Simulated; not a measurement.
# HfGa2SeS2: what a guessed cell relaxes into, part 2 of 3

Where does this trial cell of HfGa2SeS2 go when cell and atoms are let free?

DFT PBE, scalar-relativistic, plane waves, PAW. Earlier steps stand in the parts before.

### 3 Coarse relaxation

Contents of input.yaml:

```yaml
crystal:
  lattice:
    - [4.49441185, 0.0, 0.0]
    - [0.0, 4.49441185, 0.0]
    - [0.0, 0.0, 5.76938722]
  atoms:
    - { symbol: Hf, position: [0.0, 0.0, 0.5] }
    - { symbol: Ga, position: [0.5, 0.5, 0.27880001] }
    - { symbol: Ga, position: [0.5, 0.5, 0.72119999] }
    - { symbol: Se, position: [0.0, 0.0, 0.0] }
    - { symbol: S, position: [0.0, 0.5, 0.0] }
    - { symbol: S, position: [0.5, 0.0, 0.0] }
basis:
  ecutwfc: 420
kpoints:
  mp_grid: { grid: [4, 4, 4] }
hamiltonian:
  xc: pbe
scf:
  occupations: { method: gaussian, width: 0.1 }
  lower_state_search: "off"
output:
  forces: true
  stress: true
  eigenvalues: true
relax:
  adjacent_minimum: "off"
  f_tol: 0.04
  max_steps: 70
  cell: { stress_tol: 0.4 }
```

Run with:

```console
$ dft run input.yaml --threads 1 --pin off --max-ram 2560MiB --backend cpu --events-out ev --progress --plain --runs-dir out
```

Standard output:

```text
Warning: RAYON_NUM_THREADS=1 ignored (pool sized by the plan → 1); use --threads N
Engine: dft, x86_64-unknown-linux-gnu
Pseudopotentials: kind: paw
Pseudopotential: Hf, paw, valence charge 26, recommended cutoff 420 eV (normal), Hf.paw
Pseudopotential: Ga, paw, valence charge 13, recommended cutoff 420 eV (normal), Ga.paw
Pseudopotential: Se, paw, valence charge 16, recommended cutoff 420 eV (normal), Se.paw
Pseudopotential: S, paw, valence charge 6, recommended cutoff 420 eV (normal), S.paw
Functional definition: PBE
  parameter kappa = 0.804
  parameter beta = 0.06672455060314922
  exchange = pbe_x(kappa = kappa, mu = beta*pi^2/3)
  correlation = pbe_c(beta = beta)
Crystal: 6 atoms, lattice volume = 116.540 Å³
Basis set: ecut = 420 eV, 2323 PW (Γ), exchange–correlation on 64×64×80 points (8 copies of the dense FFT grid, shifted against one another)
Bands: 48, of which v1, the nominal top of the filled ones, is band 40 counted from 1 (39 counted from 0)
Symmetry: 16 space group operations
Space group: P4/mmm (ITA 123), of the structure as read, at distance tolerance 4.9e-5 Å
k-points: 18 of 64
Non-local potential: Hf, projectors of the file, l = 0: 3, l = 1: 2, l = 2: 2, l = 3: 3
Non-local potential: Ga, projectors of the file, l = 0: 2, l = 1: 2, l = 2: 3, l = 3: 1
Non-local potential: Se, projectors of the file, l = 0: 2, l = 1: 2, l = 2: 3, l = 3: 1
Non-local potential: S, projectors of the file, l = 0: 2, l = 1: 2, l = 2: 2
PAW form: soft (Blöchl's): semilocal exchange-correlation on the pseudo side does not see the compensation charge
PAW one-centre angular grid: Hf, 590 points (default); XC on 64 Gauss nodes
PAW one-centre angular grid: Ga, 590 points (default); XC on 64 Gauss nodes
PAW one-centre angular grid: Se, 590 points (default); XC on 64 Gauss nodes
PAW one-centre angular grid: S, 110 points (default); XC on 64 Gauss nodes
Initial density: superposition of atomic densities (neutral atoms: chi_scale 0, normalization atom), corrected by the library's trained network
Initial wavefunctions: pseudopotential atomic-orbital guess
Functional: x = pbe(κ = 0.804, μ = 0.2195149727645171), c = pbe(β = 0.06672455060314922)
SCF iter   1: F=—  HF=-30557.198416 eV  |F-HF|=—  |Δ(HF+E_count)|=         —  Δρ=1.11e-2  dr2=5.83e-1  ethr=1.77e-3  ⟨swp⟩=6.7  Hψ=3156  notcnv=0
preconditioner: auto → Kerker (q_TF=auto, 2.562 Å⁻¹)  [metal: Δε(μ)=0.019 eV  Ē_g=12.670 eV  σ=0.100 eV  W_gap=0.11  n_scr=28 (ndim 8)  ℏωp=27.1 eV  f_vac=0.000  D(μ)=4.02/eV (n_scr^D=28)]
SCF iter   2: F=—  HF=-30557.118129 eV  |F-HF|=—  |Δ(HF+E_count)|=   8.03e-2  Δρ=5.47e-3  dr2=1.33e-1  ethr=7.28e-4  ⟨swp⟩=1.9  Hψ=1062  notcnv=0  defer=9
preconditioner: auto → Resta (q_TF=auto, 2.562 Å⁻¹)  ε∞=5.6  [insulator: Δε(μ)=0.125 eV  Ē_g=12.673 eV  σ=0.100 eV  W_gap=0.58  n_scr=28 (ndim 8)  ℏωp=27.1 eV  f_vac=0.000  D(μ)=3.40/eV (n_scr^D=28)  ε∞_Penn≈5.6]
SCF iter   3: F=—  HF=-30557.093449 eV  |F-HF|=—  |Δ(HF+E_count)|=   2.47e-2  Δρ=1.90e-3  dr2=8.60e-3  ethr=1.66e-4  ⟨swp⟩=2.0  Hψ=1247  notcnv=0  defer=9
SCF iter   4: F=—  HF=-30557.088992 eV  |F-HF|=—  |Δ(HF+E_count)|=   4.46e-3  Δρ=1.26e-3  dr2=3.10e-3  ethr=1.07e-5  ⟨swp⟩=2.0  Hψ=1552  notcnv=0  defer=9
SCF iter   5: F=—  HF=-30557.088383 eV  |F-HF|=—  |Δ(HF+E_count)|=   6.09e-4  Δρ=3.26e-4  dr2=1.13e-4  ethr=3.88e-6  ⟨swp⟩=2.0  Hψ=1206  notcnv=0  defer=9
SCF iter   6: F=—  HF=-30557.088331 eV  |F-HF|=—  |Δ(HF+E_count)|=   5.19e-5  Δρ=1.40e-4  dr2=2.73e-5  ethr=1.41e-7  ⟨swp⟩=2.0  Hψ=1540  notcnv=0  defer=11
SCF iter   7: F=—  HF=-30557.088575 eV  |F-HF|=—  |Δ(HF+E_count)|=   2.44e-4  Δρ=5.37e-5  dr2=3.04e-6  ethr=3.41e-8  ⟨swp⟩=2.0  Hψ=1574  notcnv=0  defer=38
SCF iter   8: F=—  HF=-30557.088575 eV  |F-HF|=—  |Δ(HF+E_count)|=   1.17e-7  Δρ=2.15e-5  dr2=4.92e-7  ethr=3.80e-9  ⟨swp⟩=2.0  Hψ=1421  notcnv=0  defer=38
SCF iter   9: F=-30557.088575 eV  HF=-30557.088575 eV  |F-HF|=3.35e-8  |Δ(HF+E_count)|=   3.48e-7  Δρ=7.48e-6  dr2=5.41e-8  ethr=1.25e-10  ⟨swp⟩=9.8  Hψ=3940  notcnv=0
SCF 1 converged in 9 iterations: F = -30557.088575 eV  dr2 = 5.41e-8
relax step   1: F+E_penalty+E_count = -30557.08857498 eV  Δ(F+E_penalty+E_count) = +0.000e0 eV  max|allowed force component| = 1.490e-1 eV/Å  Δτ_max = 0.0000 Å  P = +8.591 GPa  Ω = 116.540 Å³  (9 SCF iters, dr2 threshold 1.00e-7 eV, accepted)
Crystal: 6 atoms, lattice volume = 123.308 Å³
Basis set: ecut = 420 eV, 2411 PW (Γ), exchange–correlation on 64×64×80 points (8 copies of the dense FFT grid, shifted against one another)
Initial density: handed on by an earlier stage of this run
Initial wavefunctions: those handed on with the density
iter 1 solved again at ethr=4.24e-4 eV; its pass at ethr=3.10e-3 eV (dr2=3.39e-1 eV) is discarded
SCF iter   1: F=—  HF=-30557.894639 eV  |F-HF|=—  |Δ(HF+E_count)|=         —  Δρ=9.66e-3  dr2=3.38e-1  ethr=4.24e-4  ⟨swp⟩=1.4  Hψ=5277  notcnv=0
preconditioner: auto → Kerker (q_TF=auto, 2.538 Å⁻¹)  [metal: Δε(μ)=0.083 eV  Ē_g=12.462 eV  σ=0.100 eV  W_gap=0.41  n_scr=28 (ndim 8)  ℏωp=26.3 eV  f_vac=0.000  D(μ)=3.26/eV (n_scr^D=18)]
SCF iter   2: F=—  HF=-30557.851482 eV  |F-HF|=—  |Δ(HF+E_count)|=   4.32e-2  Δρ=4.59e-3  dr2=7.61e-2  ethr=4.23e-4  ⟨swp⟩=2.0  Hψ=1161  notcnv=0
SCF iter   3: F=—  HF=-30557.839842 eV  |F-HF|=—  |Δ(HF+E_count)|=   1.16e-2  Δρ=2.01e-3  dr2=1.43e-2  ethr=9.51e-5  ⟨swp⟩=2.0  Hψ=1284  notcnv=0
SCF iter   4: F=—  HF=-30557.836089 eV  |F-HF|=—  |Δ(HF+E_count)|=   3.75e-3  Δρ=1.66e-3  dr2=9.48e-3  ethr=1.79e-5  ⟨swp⟩=2.0  Hψ=1527  notcnv=0
SCF iter   5: F=—  HF=-30557.834211 eV  |F-HF|=—  |Δ(HF+E_count)|=   1.88e-3  Δρ=6.13e-4  dr2=1.94e-3  ethr=1.19e-5  ⟨swp⟩=1.9  Hψ=906  notcnv=0
SCF iter   6: F=—  HF=-30557.833725 eV  |F-HF|=—  |Δ(HF+E_count)|=   4.87e-4  Δρ=2.35e-4  dr2=2.37e-4  ethr=2.43e-6  ⟨swp⟩=2.0  Hψ=1577  notcnv=0  defer=1
SCF iter   7: F=—  HF=-30557.833797 eV  |F-HF|=—  |Δ(HF+E_count)|=   7.29e-5  Δρ=1.46e-4  dr2=3.13e-5  ethr=2.96e-7  ⟨swp⟩=2.0  Hψ=1589  notcnv=0  defer=1
SCF iter   8: F=—  HF=-30557.833785 eV  |F-HF|=—  |Δ(HF+E_count)|=   1.21e-5  Δρ=3.93e-5  dr2=2.62e-6  ethr=3.91e-8  ⟨swp⟩=2.0  Hψ=1389  notcnv=0  defer=1
SCF iter   9: F=—  HF=-30557.833784 eV  |F-HF|=—  |Δ(HF+E_count)|=   1.13e-6  Δρ=2.22e-5  dr2=9.58e-7  ethr=7.50e-10  ⟨swp⟩=9.5  Hψ=4634  notcnv=0
SCF iter  10: F=-30557.833785 eV  HF=-30557.833785 eV  |F-HF|=5.19e-8  |Δ(HF+E_count)|=   3.98e-7  Δρ=9.31e-6  dr2=1.28e-7  ethr=7.50e-10  ⟨swp⟩=5.2  Hψ=3608  notcnv=0
SCF 2 converged in 10 iterations: F = -30557.833785 eV  dr2 = 1.28e-7
relax step   2: F+E_penalty+E_count = -30557.83378462 eV  Δ(F+E_penalty+E_count) = -7.452e-1 eV  max|allowed force component| = 8.432e-2 eV/Å  Δτ_max = 0.0292 Å  P = +3.803 GPa  Ω = 123.308 Å³  energy of the carried Pulay correction = -1.202e-3 eV  (10 SCF iters, dr2 threshold 6.00e-7 eV, accepted)
Crystal: 6 atoms, lattice volume = 129.624 Å³
Basis set: ecut = 420 eV, 2543 PW (Γ), exchange–correlation on 64×64×80 points (8 copies of the dense FFT grid, shifted against one another)
iter 1 solved again at ethr=2.99e-4 eV; its pass at ethr=3.10e-3 eV (dr2=2.39e-1 eV) is discarded
SCF iter   1: F=—  HF=-30558.032190 eV  |F-HF|=—  |Δ(HF+E_count)|=         —  Δρ=6.88e-3  dr2=2.38e-1  ethr=2.99e-4  ⟨swp⟩=2.0  Hψ=4759  notcnv=0
preconditioner: auto → Kerker (q_TF=auto, 2.517 Å⁻¹)  [metal: Δε(μ)=0.070 eV  Ē_g=12.271 eV  σ=0.100 eV  W_gap=0.38  n_scr=28 (ndim 8)  ℏωp=25.7 eV  f_vac=0.000  D(μ)=3.56/eV (n_scr^D=26)]
SCF iter   2: F=—  HF=-30558.002453 eV  |F-HF|=—  |Δ(HF+E_count)|=   2.97e-2  Δρ=3.01e-3  dr2=5.07e-2  ethr=2.97e-4  ⟨swp⟩=1.8  Hψ=976  notcnv=0
SCF iter   3: F=—  HF=-30557.995960 eV  |F-HF|=—  |Δ(HF+E_count)|=   6.49e-3  Δρ=1.40e-3  dr2=1.07e-2  ethr=6.34e-5  ⟨swp⟩=2.0  Hψ=1299  notcnv=0
SCF iter   4: F=—  HF=-30557.993142 eV  |F-HF|=—  |Δ(HF+E_count)|=   2.82e-3  Δρ=1.07e-3  dr2=4.53e-3  ethr=1.34e-5  ⟨swp⟩=2.1  Hψ=1533  notcnv=0
SCF iter   5: F=—  HF=-30557.992109 eV  |F-HF|=—  |Δ(HF+E_count)|=   1.03e-3  Δρ=3.24e-4  dr2=6.70e-4  ethr=5.66e-6  ⟨swp⟩=2.0  Hψ=1206  notcnv=0
SCF iter   6: F=—  HF=-30557.992025 eV  |F-HF|=—  |Δ(HF+E_count)|=   8.35e-5  Δρ=1.61e-4  dr2=4.11e-5  ethr=8.37e-7  ⟨swp⟩=2.0  Hψ=1568  notcnv=0
SCF iter   7: F=—  HF=-30557.992067 eV  |F-HF|=—  |Δ(HF+E_count)|=   4.12e-5  Δρ=1.17e-4  dr2=1.43e-5  ethr=5.14e-8  ⟨swp⟩=3.0  Hψ=1749  notcnv=0
SCF iter   8: F=—  HF=-30557.992051 eV  |F-HF|=—  |Δ(HF+E_count)|=   1.53e-5  Δρ=2.95e-5  dr2=1.86e-6  ethr=1.79e-8  ⟨swp⟩=3.0  Hψ=1738  notcnv=0
SCF iter   9: F=—  HF=-30557.992052 eV  |F-HF|=—  |Δ(HF+E_count)|=   6.92e-7  Δρ=1.61e-5  dr2=7.22e-7  ethr=7.50e-10  ⟨swp⟩=8.5  Hψ=4603  notcnv=0
SCF iter  10: F=-30557.992052 eV  HF=-30557.992052 eV  |F-HF|=2.68e-8  |Δ(HF+E_count)|=   2.42e-7  Δρ=7.67e-6  dr2=9.64e-8  ethr=7.50e-10  ⟨swp⟩=5.2  Hψ=3687  notcnv=0
SCF 3 converged in 10 iterations: F = -30557.992052 eV  dr2 = 9.64e-8
relax step   3: F+E_penalty+E_count = -30557.99205173 eV  Δ(F+E_penalty+E_count) = -1.583e-1 eV  max|allowed force component| = 3.132e-1 eV/Å  Δτ_max = 0.0006 Å  P = +0.899 GPa  Ω = 129.624 Å³  energy of the carried Pulay correction = -2.264e-3 eV  (10 SCF iters, dr2 threshold 6.00e-7 eV, accepted)
[... 14 lines left out ...]
relax step   4: F+E_penalty+E_count = -30558.09004868 eV  Δ(F+E_penalty+E_count) = -9.800e-2 eV  max|allowed force component| = 3.756e-1 eV/Å  Δτ_max = 0.0502 Å  P = +0.083 GPa  Ω = 132.401 Å³  energy of the carried Pulay correction = -2.714e-3 eV  (9 SCF iters, dr2 threshold 6.00e-7 eV, accepted)
[... 15 lines left out ...]
relax step   5: F+E_penalty+E_count = -30557.96001053 eV  Δ(F+E_penalty+E_count) = +1.300e-1 eV  max|allowed force component| = 1.116e0 eV/Å  Δτ_max = 0.1384 Å  P = +1.124 GPa  Ω = 134.565 Å³  energy of the carried Pulay correction = -3.058e-3 eV  (9 SCF iters, dr2 threshold 6.00e-7 eV, rejected (line search))
[... 17 lines left out ...]
relax step   6: F+E_penalty+E_count = -30558.12424543 eV  Δ(F+E_penalty+E_count) = -3.420e-2 eV  max|allowed force component| = 6.929e-2 eV/Å  Δτ_max = 0.0392 Å  P = -0.092 GPa  Ω = 133.856 Å³  energy of the carried Pulay correction = -2.946e-3 eV  (11 SCF iters, accepted)
[... 9 lines left out ...]
relax step   7: F+E_penalty+E_count = -30558.12467394 eV  Δ(F+E_penalty+E_count) = -4.285e-4 eV  max|allowed force component| = 1.186e-2 eV/Å  Δτ_max = 0.0068 Å  P = -0.034 GPa  Ω = 133.805 Å³  energy of the carried Pulay correction = -2.938e-3 eV  (5 SCF iters, dr2 threshold 3.00e-7 eV, accepted)
Basis set: ecut = 420 eV, 2629 PW (Γ), exchange–correlation on 72×72×72 points (8 copies of the dense FFT grid, shifted against one another)
Initial wavefunctions: pseudopotential atomic-orbital guess (no wavefunctions were taken with the density)
iter 1 solved again at ethr=1.84e-7 eV; its pass at ethr=3.10e-3 eV (dr2=1.47e-4 eV) is discarded
SCF iter   1: F=—  HF=-30558.112910 eV  |F-HF|=—  |Δ(HF+E_count)|=         —  Δρ=1.70e-3  dr2=1.21e-4  ethr=1.84e-7  ⟨swp⟩=3.0  Hψ=4965  notcnv=0
preconditioner: auto → Kerker (q_TF=auto, 2.504 Å⁻¹)  [metal: Δε(μ)=0.077 eV  Ē_g=12.154 eV  σ=0.100 eV  W_gap=0.41  n_scr=28 (ndim 8)  ℏωp=25.3 eV  f_vac=0.000  D(μ)=3.75/eV (n_scr^D=26)]
SCF iter   2: F=—  HF=-30558.130315 eV  |F-HF|=—  |Δ(HF+E_count)|=   1.74e-2  Δρ=8.79e-4  dr2=4.53e-5  ethr=1.51e-7  ⟨swp⟩=2.0  Hψ=1596  notcnv=0
SCF iter   3: F=—  HF=-30558.135210 eV  |F-HF|=—  |Δ(HF+E_count)|=   4.89e-3  Δρ=4.00e-4  dr2=9.06e-6  ethr=5.67e-8  ⟨swp⟩=2.0  Hψ=1400  notcnv=0
SCF iter   4: F=—  HF=-30558.136427 eV  |F-HF|=—  |Δ(HF+E_count)|=   1.22e-3  Δρ=2.21e-5  dr2=7.52e-7  ethr=1.13e-8  ⟨swp⟩=2.0  Hψ=1227  notcnv=0
SCF iter   5: F=—  HF=-30558.136425 eV  |F-HF|=—  |Δ(HF+E_count)|=   1.73e-6  Δρ=1.08e-5  dr2=3.11e-7  ethr=9.41e-10  ⟨swp⟩=2.0  Hψ=1590  notcnv=0
SCF iter   6: F=—  HF=-30558.136425 eV  |F-HF|=—  |Δ(HF+E_count)|=   3.06e-8  Δρ=5.49e-6  dr2=9.59e-8  ethr=3.89e-10  ⟨swp⟩=2.0  Hψ=1272  notcnv=0
SCF iter   7: F=—  HF=-30558.136425 eV  |F-HF|=—  |Δ(HF+E_count)|=   2.37e-8  Δρ=3.36e-6  dr2=2.01e-8  ethr=1.20e-10  ⟨swp⟩=2.2  Hψ=1575  notcnv=0
SCF iter   8: F=—  HF=-30558.136425 eV  |F-HF|=—  |Δ(HF+E_count)|=   4.26e-8  Δρ=1.44e-6  dr2=5.98e-9  ethr=2.51e-11  ⟨swp⟩=2.6  Hψ=1492  notcnv=0
SCF iter   9: F=-30558.136425 eV  HF=-30558.136425 eV  |F-HF|=5.53e-10  |Δ(HF+E_count)|=   2.86e-9  Δρ=5.26e-7  dr2=8.63e-10  ethr=4.80e-12  ⟨swp⟩=4.1  Hψ=3060  notcnv=0
SCF 8 converged in 9 iterations: F = -30558.136425 eV  dr2 = 8.63e-10
relax step   8: F+E_penalty+E_count = -30558.13642540 eV  Δ(F+E_penalty+E_count) = -1.175e-2 eV  max|allowed force component| = 1.144e-2 eV/Å  Δτ_max = 0.0000 Å  P = +0.138 GPa  Ω = 133.805 Å³  stress off target by 2.40e-1 GPa  SCF on the basis re-selected at this cell (its energy is not comparable with the rows above)  (9 SCF iters)
basis re-selected at this cell: Δ(F+E_penalty+E_count) = -1.175e-2 eV, ΔP = +0.172 GPa vs the last step (what re-selecting the basis moved, of the pressure what is left beyond the Pulay correction that the steps carried, after the strain that the cell walked since its last selection, with what the two solves' SCF thresholds leave and, on support functions, any second-order correction that the steps lacked; it is no measure of the basis error at this ecutwfc). The dense FFT grid was sized anew with the basis: this SCF ran on 36×36×36 points, the steps before it on 32×32×40, so part of this shift can come from that change (see relax.cell in the input reference). This SCF's stress stands 2.40e-1 GPa from its target on what of the cell is left free (relax.cell.stress_tol is 4.00e-1 GPa) and its largest allowed force component is 1.14e-2 eV/Å (relax.f_tol is 4.00e-2 eV/Å): within both
SCF converged after 9 iterations
Free energy (F): -30558.136425 eV
Harris-Foulkes:  -30558.136425 eV  (|F-HF|=5.53e-10)
Internal energy: -30558.117531 eV  (E = F + TS)
E sigma→0 (E₀):  -30558.126978 eV
Entropy (-TS):   -0.018894 eV (-3.149 meV/atom)
Fermi energy:    9.861544 eV
--- Per-component energies (eV) ---
  E_band       = -687.429628
  E_kinetic    = 975.823506
  E_local      = -13463.848156  (includes V_loc(G=0)·N_el)
  E_nonlocal   = -936.092583
  E_hartree    = 6282.255836
  E_xc         = -733.218298
  E_vxc        = -650.002593  (∫ρ·V_xc dr)
  E_paw        = -14009.355042  (= ΣΔE_a)
  E_vpaw       = 822.178849  (= ΣTr[D̂ρ^β])
  E_aug_tail   = -0.000867  (compensation charges beyond the density's cutoff)
  E_ewald      = -8673.681927
  E_smearing   = -0.018894  (= −TS)
  E_closure    = 0.000000  (closes the sum)
  Σ components = -30558.136425   (vs F -30558.136425, Δ=0.00e0)
--- Forces (eV/Å), atoms counted from 1 ---
  atom   1  Hf     0.00000000     0.00000000     0.00000000
  atom   2  Ga     0.00000000     0.00000000     0.01143970
  atom   3  Ga     0.00000000     0.00000000    -0.01143970
  atom   4  Se     0.00000000     0.00000000     0.00000000
  atom   5  S     -0.00000000     0.00000000     0.00000000
  atom   6  S      0.00000000     0.00000000     0.00000000
  max |Σ_I F_I| component: 1.73e-18 eV/Å
--- Stress (GPa, compression-positive) ---
        0.239697       0.000000       0.000000
        0.000000       0.239697       0.000000
        0.000000       0.000000      -0.064704
  P = ⅓ Tr σ = 0.1382 GPa (1.382 kbar)
--- Band table (eV; the first three rows and the last of 18) ---
  k-point 0: bands = ["-54.1445", "-39.7987", "-39.7979", "-39.6610", "-39.6610", "-39.6265", "-22.7215", "-22.7215", "-22.7002", "-6.6768", "-5.1123", "-4.9432", "-4.9432", "-4.9209", "-4.8451", "-4.8189", "-4.8120", "-4.7089", "-4.7089", "-4.6084", "-4.1964", "-4.1964", "-4.1254", "-4.1053", "-4.0540", "-4.0540", "-4.0403", "-2.8573", "-1.7596", "2.2698", "2.2698", "3.5574", "3.7233", "6.3439", "6.3439", "7.2310", "7.2620", "7.8460", "9.3461", "9.3461", "9.9108", "10.2643", "10.6896", "10.9996", "11.2436", "12.2020", "12.2020", "13.6737"]
  k-point 1: bands = ["-54.1444", "-39.7987", "-39.7979", "-39.6610", "-39.6610", "-39.6268", "-22.7214", "-22.7214", "-22.7017", "-6.5900", "-5.0394", "-4.9117", "-4.9107", "-4.9107", "-4.8404", "-4.8274", "-4.8167", "-4.7441", "-4.7441", "-4.6767", "-4.1964", "-4.1964", "-4.1261", "-4.1053", "-4.0532", "-4.0532", "-4.0384", "-2.8505", "-1.6548", "2.2282", "2.2282", "2.4500", "4.4354", "6.0625", "6.4099", "6.4099", "6.9284", "8.4957", "9.6511", "9.6511", "9.8083", "10.3461", "10.4322", "11.3117", "11.3117", "12.6376", "13.2222", "13.7306"]
  k-point 2: bands = ["-54.1444", "-39.7987", "-39.7979", "-39.6610", "-39.6610", "-39.6272", "-22.7212", "-22.7212", "-22.7032", "-6.5000", "-4.9031", "-4.9000", "-4.8419", "-4.8419", "-4.8384", "-4.8312", "-4.8259", "-4.8156", "-4.8156", "-4.8081", "-4.1964", "-4.1964", "-4.1267", "-4.1053", "-4.0523", "-4.0523", "-4.0359", "-2.8437", "-1.5357", "1.8913", "2.1875", "2.1875", "4.3367", "5.6828", "6.4889", "6.4889", "6.6903", "8.4672", "9.9271", "9.9271", "10.3135", "10.4370", "10.8496", "10.8496", "10.9076", "13.1440", "13.4959", "13.9769"]
  k-point 17: bands = ["-54.1444", "-39.7986", "-39.7979", "-39.6610", "-39.6610", "-39.6271", "-22.7224", "-22.7224", "-22.7028", "-5.3455", "-4.9003", "-4.8968", "-4.8968", "-4.8427", "-4.8427", "-4.8336", "-4.8331", "-4.8302", "-4.8082", "-4.7979", "-4.1965", "-4.1965", "-4.1252", "-4.1057", "-4.0525", "-4.0525", "-3.9919", "-3.7328", "-3.7328", "2.0062", "3.4104", "3.7772", "5.5650", "5.5650", "6.9225", "7.0783", "7.0783", "8.1154", "8.1424", "9.7920", "10.7203", "10.8431", "10.8431", "10.8878", "11.0565", "12.0049", "12.0049", "13.1578"]
--- Relaxed structure (7 steps of the walk, 6 accepted, 1 SCFs on fresh bases) ---
  F+E_penalty+E_count = -30558.13642540 eV   max|allowed force component| = 1.144e-2 eV/Å   (the final SCF, on the basis selected at the relaxed cell)
  cell:  # Å, volume = 133.8051 Å³
    - [5.0152952215558235, 1.4176799552920214e-33, 0.0]
    - [1.3290749580862702e-33, 5.0152952215558235, 0.0]
    - [0.0, 0.0, 5.319608874793639]
  atoms:
    - { symbol: Hf, position: [-1.6518532574252954e-34, 3.9901420730155867e-35, 0.49999999999999994] }
    - { symbol: Ga, position: [0.49999999999999994, 0.49999999999999994, 0.25697690860620565] }
    - { symbol: Ga, position: [0.49999999999999994, 0.49999999999999994, 0.7430230913937943] }
    - { symbol: Se, position: [-3.127389801678358e-34, -1.5671821776028707e-35, -1.0022574956564203e-19] }
    - { symbol: S, position: [-3.796946940307088e-34, 0.49999999999999994, -1.0022574956564203e-19] }
    - { symbol: S, position: [0.49999999999999994, 1.4301322007898026e-34, -1.0022574956564203e-19] }
```

Run time: 26 s. Hardware: 1 thread of AMD EPYC 9R45 (Zen 5), shared host; peak memory 0.55 GiB.

The steps of the relaxation:

| step | energy from step 1 (eV/cell) | largest force component (eV/Å) | pressure (GPa) | volume (Å³) |
| --- | --- | --- | --- | --- |
| 1 | 0.0000 | 0.1490 | 8.59 | 116.54 |
| 2 | -0.7452 | 0.0843 | 3.80 | 123.31 |
| 3 | -0.9035 | 0.3132 | 0.90 | 129.62 |
| 4 | -1.0015 | 0.3756 | 0.08 | 132.40 |
| 5 | -0.8714 | 1.1161 | 1.12 | 134.56 |
| 6 | -1.0357 | 0.0693 | -0.09 | 133.86 |
| 7 | -1.0361 | 0.0119 | -0.03 | 133.81 |
| 8 | -1.0478 | 0.0114 | 0.14 | 133.81 |

Step 1 is the start. Step 8 repeats the geometry before it on a plane-wave basis chosen anew for that cell, so its energy need not be comparable with the rows above. Step 5 was tried and not accepted.

|  | before | after | change |
| --- | --- | --- | --- |
| a (Å) | 4.494 | 5.015 | +11.6 % |
| b (Å) | 4.494 | 5.015 | +11.6 % |
| c (Å) | 5.769 | 5.320 | -7.8 % |
| volume (Å³/atom) | 19.42 | 22.30 | +14.8 % |
| shortest distance (Å) | 2.247 | 2.508 | +11.6 % |
| space group (0.01 Å) | P4/mmm | P4/mmm | same |

The run keeps the 16 symmetry operations of the start, so it could not have lowered the symmetry.

[end of part 2 of 3]
